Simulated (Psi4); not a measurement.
# PBE0/def2-SVPD run of BCl3 (boron trichloride)

What is the vertical ionisation energy of BCl3 (boron trichloride) at PBE0/def2-SVPD? 

The results are computed with Psi4 1.11.

1 further run of the same task is left out (set aside as unsound or not needed).

## 1. The system as given

The species is BCl3 (4 atoms), meant as a singlet with charge 0. SMILES: `ClB(Cl)Cl`. Geometry: relaxed at GFN2-xTB.

Bond lengths: B1–Cl2 1.722 Å, B1–Cl3 1.723 Å, B1–Cl4 1.724 Å. Angles: Cl2–B1–Cl3 120.0°, Cl2–B1–Cl4 120.0°, Cl3–B1–Cl4 120.0°.

## 2. Energy and forces at PBE0/def2-SVPD

job.json

```json
{
 "schema_name": "qcschema_input",
 "schema_version": 1,
 "molecule": {
  "schema_name": "qcschema_molecule",
  "schema_version": 2,
  "symbols": ["B", "Cl", "Cl", "Cl"],
  "geometry": [0.00100155, 0.00075589, 0.0076156, 3.25441074, -0.05196747, 0.02243105, -1.5821732, 2.84519055, -0.03503552, -1.6732391, -2.79397897, 0.00498888],
  "molecular_charge": 0,
  "molecular_multiplicity": 1,
  "fix_symmetry": "c1",
  "fix_com": true,
  "fix_orientation": true
 },
 "driver": "gradient",
 "model": {
  "method": "pbe0",
  "basis": "def2-SVPD"
 },
 "keywords": {
  "puream": true,
  "e_convergence": 1e-09,
  "d_convergence": 1e-08,
  "scf_type": "pk",
  "dft_radial_points": 99,
  "dft_spherical_points": 590
 }
}
```

On the command line:

```console
$ psi4 --qcschema job.json -n 1 --memory 1600MB
```

stdout:

```text
[...]
  Running in c1 symmetry.
[...]
  Nuclear repulsion =  232.068677191044173
[...]
  Multiplicity = 1
[...]
  Nalpha       = 28
  Nbeta        = 28
[...]
    Number of basis functions: 101
[...]
   @RKS iter   1: -1404.61424662680770    1.30707e-01   2.79175e-03 ADIIS/DIIS
[...]
   @RKS iter  10: -1404.65585646030513   -3.41061e-12   1.30706e-09 DIIS
[...]
    Orbital Energies [Eh]
    ---------------------
    Doubly Occupied:
       1A   -101.720487     2A   -101.720359     3A   -101.720196
       4A     -9.569760     5A     -9.569618     6A     -9.569437
       7A     -7.308726     8A     -7.308589     9A     -7.308414
      10A     -7.303647    11A     -7.303507    12A     -7.303326
      13A     -7.301623    14A     -7.301485    15A     -7.301308
      16A     -6.941928    17A     -0.931060    18A     -0.878230
      19A     -0.877912    20A     -0.552524    21A     -0.483768
      22A     -0.483646    23A     -0.436291    24A     -0.373366
      25A     -0.373314    26A     -0.367356    27A     -0.367159
      28A     -0.336716
[...]
  @RKS Final Energy: -1404.65585646030513
   => Energetics <=
    Nuclear Repulsion Energy =            232.0686771910441735
    One-Electron Energy =               -2400.2547862872197584
    Two-Electron Energy =                 830.2340982184260838
    DFT Exchange-Correlation Energy =     -66.7038455825554877
    Empirical Dispersion Energy =           0.0000000000000000
    VV10 Nonlocal Energy =                  0.0000000000000000
    Total Energy =                      -1404.6558564603051309
[...]
 Multipole Moments:
 ------------------------------------------------------------------------------------
     Multipole            Electronic (a.u.)      Nuclear  (a.u.)        Total (a.u.)
 ------------------------------------------------------------------------------------
 L = 1.  Multiply by 2.5417464519 to convert [e a0] to [Debye]
 Dipole X            :          0.0152936           -0.0120188            0.0032748
 Dipole Y            :          0.0112410           -0.0090707            0.0021703
 Dipole Z            :          0.0936426           -0.0913870            0.0022556
 Magnitude           :                                                    0.0045302
[...]
  -Total Gradient:
     Atom            X                  Y                   Z
    ------   -----------------  -----------------  -----------------
       1        0.000673735586     0.000446959703     0.000697864556
       2       -0.013261483441     0.000215382663    -0.000332480797
       3        0.006248379005    -0.011225084953    -0.000104410245
       4        0.006334487054     0.010563467013    -0.000261741447
[...]
```

The result, in JSON:

```text
{
 "driver": "gradient",
 "model": {
  "method": "pbe0",
  "basis": "def2-SVPD"
 },
 "success": true,
 "return_result": [0.0006737355860917124, 0.0004469597034557041, 0.0006978645556235856, -0.013261483441050326, 0.00021538266306704319, -0.0003324807965488472, 0.006248379004811122, -0.011225084952845493, -0.00010441024453320541, 0.006334487054222598, 0.010563467012777078, -0.0002617414473890541],
 "properties": {
  "calcinfo_nbasis": 101,
  "calcinfo_nmo": 101,
  "calcinfo_nalpha": 28,
  "calcinfo_nbeta": 28,
  "calcinfo_natom": 4,
  "nuclear_repulsion_energy": 232.06867719104417,
  "return_energy": -1404.6558564603051,
  "return_gradient": [0.0006737355860917124, 0.0004469597034557041, 0.0006978645556235856, -0.013261483441050326, 0.00021538266306704319, -0.0003324807965488472, 0.006248379004811122, -0.011225084952845493, -0.00010441024453320541, 0.006334487054222598, 0.010563467012777078, -0.0002617414473890541],
  "scf_one_electron_energy": -2400.2547862872198,
  "scf_two_electron_energy": 830.2340982184261,
  "scf_xc_energy": -66.70384558255549,
  "scf_dipole_moment": [0.003274818356620912, 0.002170284471853634, 0.002255612111113678],
  "scf_total_energy": -1404.6558564603051,
  "scf_total_gradient": [0.0006737355860917124, 0.0004469597034557041, 0.0006978645556235856, -0.013261483441050326, 0.00021538266306704319, -0.0003324807965488472, 0.006248379004811122, -0.011225084952845493, -0.00010441024453320541, 0.006334487054222598, 0.010563467012777078, -0.0002617414473890541],
  "scf_iterations": 10
 }
}
```

Run time: 11 s. Hardware: 1 thread of Intel Xeon 6975P-C (Granite Rapids), shared host; peak memory 0.68 GiB.

## 3. The doublet cation: the energy at UPBE0/def2-SVPD

bcl3.json

```json
{
  "schema_name": "qcschema_input",
  "schema_version": 1,
  "molecule": {
    "schema_name": "qcschema_molecule",
    "schema_version": 2,
    "symbols": ["B", "Cl", "Cl", "Cl"],
    "geometry": [0.00100155, 0.00075589, 0.0076156, 3.25441074, -0.05196747, 0.02243105, -1.5821732, 2.84519055, -0.03503552, -1.6732391, -2.79397897, 0.00498888],
    "molecular_charge": 1,
    "molecular_multiplicity": 2,
    "fix_symmetry": "c1",
    "fix_com": true,
    "fix_orientation": true
  },
  "driver": "energy",
  "model": {
    "method": "pbe0",
    "basis": "def2-SVPD"
  },
  "keywords": {
    "reference": "uks",
    "puream": true,
    "e_convergence": 1e-09,
    "d_convergence": 1e-08,
    "scf_type": "pk",
    "dft_radial_points": 99,
    "dft_spherical_points": 590,
    "maxiter": 200,
    "scf_properties": ["MAYER_INDICES", "DIPOLE", "LOWDIN_CHARGES"]
  }
}
```

On the command line:

```console
$ psi4 --qcschema bcl3.json -n 1 --memory 1600MB
```

stdout:

```text
[...]
  Running in c1 symmetry.
[...]
  Nuclear repulsion =  232.068677191044173
[...]
  Multiplicity = 2
[...]
  Nalpha       = 28
  Nbeta        = 27
[...]
    Number of basis functions: 101
[...]
   @UKS iter   1: -1404.22788656250441    5.17067e-01   1.40869e-03 DIIS/ADIIS
[...]
   @UKS iter  13: -1404.23770757681041   -1.13687e-12   5.97150e-09 DIIS
[...]
   @S^2 Observed:                7.541772102E-01
[...]
    Orbital Energies [Eh]
    ---------------------
    Alpha Occupied:
       1A   -101.986254     2A   -101.986111     3A   -101.985991
       4A     -9.832478     5A     -9.832364     6A     -9.832275
       7A     -7.571292     8A     -7.571143     9A     -7.571031
      10A     -7.569501    11A     -7.569392    12A     -7.569311
      13A     -7.563776    14A     -7.563677    15A     -7.563603
      16A     -7.176980    17A     -1.181543    18A     -1.131165
      19A     -1.131124    20A     -0.791839    21A     -0.726565
      22A     -0.726550    23A     -0.669494    24A     -0.628178
      25A     -0.628007    26A     -0.604068    27A     -0.604030
      28A     -0.598729
    Alpha Virtual:
[...]
  @UKS Final Energy: -1404.23770757681041
   => Energetics <=
    Nuclear Repulsion Energy =            232.0686771910441735
    One-Electron Energy =               -2386.1443208142818548
    Two-Electron Energy =                 816.2596142270165274
    DFT Exchange-Correlation Energy =     -66.4216781805888559
    Empirical Dispersion Energy =           0.0000000000000000
    VV10 Nonlocal Energy =                  0.0000000000000000
    Total Energy =                      -1404.2377075768099530
[...]
 Multipole Moments:
 ------------------------------------------------------------------------------------
     Multipole            Electronic (a.u.)      Nuclear  (a.u.)        Total (a.u.)
 ------------------------------------------------------------------------------------
 L = 1.  Multiply by 2.5417464519 to convert [e a0] to [Debye]
 Dipole X            :          0.0111582           -0.0120188           -0.0008606
 Dipole Y            :          0.0084965           -0.0090707           -0.0005742
 Dipole Z            :          0.0922956           -0.0913870            0.0009086
 Magnitude           :                                                    0.0013769
[...]
```

The result, in JSON:

```text
{
 "driver": "energy",
 "model": {
  "method": "pbe0",
  "basis": "def2-SVPD"
 },
 "success": true,
 "return_result": -1404.2377075768104,
 "properties": {
  "calcinfo_nbasis": 101,
  "calcinfo_nmo": 101,
  "calcinfo_nalpha": 28,
  "calcinfo_nbeta": 27,
  "calcinfo_natom": 4,
  "nuclear_repulsion_energy": 232.06867719104417,
  "return_energy": -1404.2377075768104,
  "scf_one_electron_energy": -2386.144320814282,
  "scf_two_electron_energy": 816.2596142270165,
  "scf_xc_energy": -66.42167818058886,
  "scf_dipole_moment": [-0.0008605901299542085, -0.0005741530627731972, 0.000908619696566651],
  "scf_total_energy": -1404.2377075768104,
  "scf_iterations": 13
 }
}
```

Run time: 13 s. Hardware: 1 thread of Intel Xeon 6975P-C (Granite Rapids), shared host; peak memory 0.69 GiB.

## 4. Summary of results

At PBE0/def2-SVPD:

| quantity | value |
| --- | --- |
| singlet BCl3: total energy | -1404.65586 Eh |
| singlet BCl3: dipole moment | 0.01 D |
| singlet BCl3: HOMO energy | -9.16 eV |
| singlet BCl3: LUMO energy | -1.78 eV |
| singlet BCl3: HOMO–LUMO gap | 7.38 eV |
| singlet BCl3: largest force on an atom | 0.682 eV/Å |
| doublet cation: total energy | -1404.23771 Eh |
| doublet cation: HOMO energy (highest over α and β) | -15.95 eV |
| doublet cation: LUMO energy (lowest over α and β) | -13.61 eV |
| doublet cation: ⟨S²⟩ | 0.754 |
| vertical ionisation energy (to the doublet cation) | 11.378 eV |

**Reading.** Removing an electron at fixed nuclei costs 11.38 eV (262 kcal/mol). The largest force (singlet BCl3) is 0.68 eV/Å: the shape isn't a stationary point for this species at this level. −ε(HOMO) before ionisation, 9.16 eV, is 2.22 eV below this ionisation energy.
